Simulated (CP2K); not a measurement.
**C2H7AlO (SMILES [CH3][Al]([CH3])[OH]) at GFN1-xTB**

Aim: the vertical ionisation energy of C2H7AlO at GFN1-xTB, from 2 runs. 

Program for the calculation: CP2K 2026.2.

5 further runs of the same task are left out: 1 that didn't finish, 4 set aside as unsound or not needed. Runs told in other sessions of the task aren't counted.

## 1. The system as given

C2H7AlO: 11 atoms, total charge 0, spin state singlet. As SMILES, `[CH3][Al]([CH3])[OH]`. The shape is that of a PBE0-D4/def2-TZVP optimisation.

Bond lengths: C1–Al2 1.945 Å, Al2–C3 1.954 Å, Al2–O4 1.705 Å, C1–H5 1.095 Å, C1–H6 1.095 Å, C1–H7 1.092 Å, C3–H8 1.096 Å, C3–H9 1.094 Å, C3–H10 1.094 Å, O4–H11 0.955 Å. Some angles: C1–Al2–C3 124.1°, C1–Al2–O4 115.8°, C3–Al2–O4 120.1°, Al2–C1–H5 111.5°, Al2–C1–H6 111.0°, Al2–C1–H7 111.9°, Al2–C3–H8 110.5°, Al2–C3–H9 112.7°, Al2–C3–H10 111.9°, Al2–O4–H11 123.0°.

## 2. A single-point energy at GFN1-xTB

File calc.inp:

```
&GLOBAL
  PROJECT calc
  RUN_TYPE ENERGY
  PRINT_LEVEL MEDIUM
&END GLOBAL
&FORCE_EVAL
  METHOD Quickstep
  &DFT
    CHARGE 0
    MULTIPLICITY 1
    &QS
      METHOD XTB
      EPS_DEFAULT 1.0E-10
      &XTB
        GFN_TYPE TBLITE
        &TBLITE
          METHOD GFN1
        &END TBLITE
        CHECK_ATOMIC_CHARGES F
      &END XTB
    &END QS
    # cluster boundary conditions
    &POISSON
      PERIODIC NONE
      POISSON_SOLVER ANALYTIC
    &END POISSON
    # SCF settings
    &SCF
      SCF_GUESS ATOMIC
      EPS_SCF 1.0E-07
      MAX_SCF 150
      ADDED_MOS 8
      &DIAGONALIZATION
        ALGORITHM STANDARD
      &END DIAGONALIZATION
      &MIXING
        METHOD DIRECT_P_MIXING
        ALPHA 0.4
      &END MIXING
      &SMEAR ON
        METHOD FERMI_DIRAC
        ELECTRONIC_TEMPERATURE [K] 300
      &END SMEAR
    &END SCF
    &PRINT
      &MOMENTS
        PERIODIC F
        REFERENCE COM
        MAX_MOMENT 1
      &END MOMENTS
      &MO ON
        ENERGIES T
        OCCUPATION_NUMBERS T
        NDIGITS 6
        &EACH
          QS_SCF 0
        &END EACH
        ADD_LAST NUMERIC
      &END MO
      &HIRSHFELD OFF
      &END HIRSHFELD
    &END PRINT
  &END DFT
  # structure
  &SUBSYS
    &CELL
      ABC [angstrom] 18.8 20.5 20.2
      PERIODIC NONE
    &END CELL
    &COORD
      UNIT bohr
      C     -0.0300466     2.8604784    -1.9949839
      Al    -0.4335032    -0.4578806    -0.4660065
      C      1.0157278    -1.4252314     2.7888578
      O     -2.1465399    -2.5887358    -2.1701615
      H      1.9611578     3.4151131    -2.0881474
      H     -0.9883268     4.3155676    -0.8772109
      H     -0.8040785     2.9256740    -3.9073867
      H      2.8920369    -2.2621911     2.5269418
      H     -0.1300132    -2.8253295     3.7879560
      H      1.2604473     0.2040904     4.0368329
      H     -2.4728956    -4.2698362    -1.5977634
    &END COORD
    &TOPOLOGY
      &CENTER_COORDINATES
      &END CENTER_COORDINATES
    &END TOPOLOGY
  &END SUBSYS
&END FORCE_EVAL
```

Started as:

```bash
$ OMP_NUM_THREADS=1 cp2k.psmp -i calc.inp > calc.out 2>&1
```

Standard output:

```text
CP2K| version string:                                       CP2K version 2026.2
[...]
 GLOBAL| Method name                                                        CP2K
[...]
 GLOBAL| Run type                                                         ENERGY
[...]
                             - Atoms:                                         11
[...]
                             - Spherical basis functions:                     35
[...]
 Number of electrons:                                                         24
[...]
  *** SCF run converged in    15 steps ***
[...]
  Fermi energy:                                                -0.24104598076710
[...]
 TB_DIPOLE| Moment [Debye]          0.62585399      -0.14656434       1.24792581
 TB_DIPOLE| Derivative [a.u.]       0.00000000       0.00000000       0.00000000
[...]
 ENERGY| Total FORCE_EVAL ( QS ) energy [hartree]            -14.026039291116284
[...]
```

Run time: 0.28 s. Hardware: 1 thread of Arm Neoverse V1, shared host.

## 3. The doublet cation

File run.inp:

```
&GLOBAL
    PROJECT run
    RUN_TYPE ENERGY
    PRINT_LEVEL MEDIUM
&END GLOBAL
&FORCE_EVAL
    METHOD Quickstep
    &DFT
        CHARGE 1
        MULTIPLICITY 2
        SPIN_POLARIZED T
        ! Quickstep
        &QS
            METHOD XTB
            EPS_DEFAULT 1.0E-10
            &XTB
                GFN_TYPE TBLITE
                &TBLITE
                    METHOD GFN1
                &END TBLITE
                CHECK_ATOMIC_CHARGES F
            &END XTB
        &END QS
        ! no periodic images
        &POISSON
            PERIODIC NONE
            POISSON_SOLVER ANALYTIC
        &END POISSON
        &SCF
            SCF_GUESS ATOMIC
            EPS_SCF 1.0E-07
            MAX_SCF 150
            ADDED_MOS 8
            &DIAGONALIZATION
                ALGORITHM STANDARD
            &END DIAGONALIZATION
            &MIXING
                METHOD DIRECT_P_MIXING
                ALPHA 0.4
            &END MIXING
            &SMEAR ON
                METHOD FERMI_DIRAC
                ELECTRONIC_TEMPERATURE [K] 300
                FIXED_MAGNETIC_MOMENT 1.0
            &END SMEAR
        &END SCF
        &PRINT
            &MOMENTS
                PERIODIC F
                REFERENCE COM
                MAX_MOMENT 1
            &END MOMENTS
            &MO ON
                ENERGIES T
                OCCUPATION_NUMBERS T
                NDIGITS 6
                &EACH
                    QS_SCF 0
                &END EACH
                ADD_LAST NUMERIC
            &END MO
            &HIRSHFELD OFF
            &END HIRSHFELD
        &END PRINT
    &END DFT
    &SUBSYS
        &CELL
            ABC 18.8 20.5 20.2
            PERIODIC NONE
        &END CELL
        &COORD
            UNIT bohr
            C     -0.0300466     2.8604784    -1.9949839
            Al    -0.4335032    -0.4578806    -0.4660065
            C      1.0157278    -1.4252314     2.7888578
            O     -2.1465399    -2.5887358    -2.1701615
            H      1.9611578     3.4151131    -2.0881474
            H     -0.9883268     4.3155676    -0.8772109
            H     -0.8040785     2.9256740    -3.9073867
            H      2.8920369    -2.2621911     2.5269418
            H     -0.1300132    -2.8253295     3.7879560
            H      1.2604473     0.2040904     4.0368329
            H     -2.4728956    -4.2698362    -1.5977634
        &END COORD
        &TOPOLOGY
            &CENTER_COORDINATES
            &END CENTER_COORDINATES
        &END TOPOLOGY
    &END SUBSYS
&END FORCE_EVAL
```

Started as:

```bash
$ OMP_NUM_THREADS=1 cp2k.psmp -i run.inp -o run.out
```

Standard output:

```text
CP2K| version string:                                       CP2K version 2026.2
[...]
 GLOBAL| Method name                                                        CP2K
[...]
 GLOBAL| Run type                                                         ENERGY
[...]
                             - Atoms:                                         11
[...]
                             - Spherical basis functions:                     35
[...]
 Number of electrons:                                                         12
[...]
  *** SCF run converged in    21 steps ***
[...]
  Fermi energy:                                                -0.55665111591009
[...]
 TB_DIPOLE| Moment [Debye]          1.99562163       1.34613418       2.70115984
 TB_DIPOLE| Derivative [a.u.]       0.00000000       0.00000000       0.00000000
[...]
 ENERGY| Total FORCE_EVAL ( QS ) energy [hartree]            -13.512879478281979
[...]
```

It took 0.32 s on 1 thread of Arm Neoverse V1, shared host.

## 4. Outcome

At GFN1-xTB:

```
                                                  quantity         value
                             singlet C2H7AlO: total energy  -14.02604 Eh
singlet C2H7AlO: dipole moment (from atomic charges alone)        1.40 D
                              singlet C2H7AlO: HOMO energy     -10.97 eV
                              singlet C2H7AlO: LUMO energy      -5.66 eV
                            singlet C2H7AlO: HOMO–LUMO gap       5.30 eV
                        singlet C2H7AlO: dispersion energy  -7.13 kJ/mol
                              doublet cation: total energy  -13.51288 Eh
        doublet cation: HOMO energy (highest over α and β)     -17.50 eV
         doublet cation: LUMO energy (lowest over α and β)     -16.97 eV
                         doublet cation: dispersion energy  -7.13 kJ/mol
        vertical ionisation energy (to the doublet cation)     13.964 eV
```

**Reading.** The vertical ionisation energy comes to 13.96 eV (322 kcal/mol). xTB total energies overstate such differences by several eV unless an empirical shift is taken off; none is applied here. The dipole (singlet C2H7AlO) comes from point charges on the atoms alone, without atomic dipoles, so it is partial.
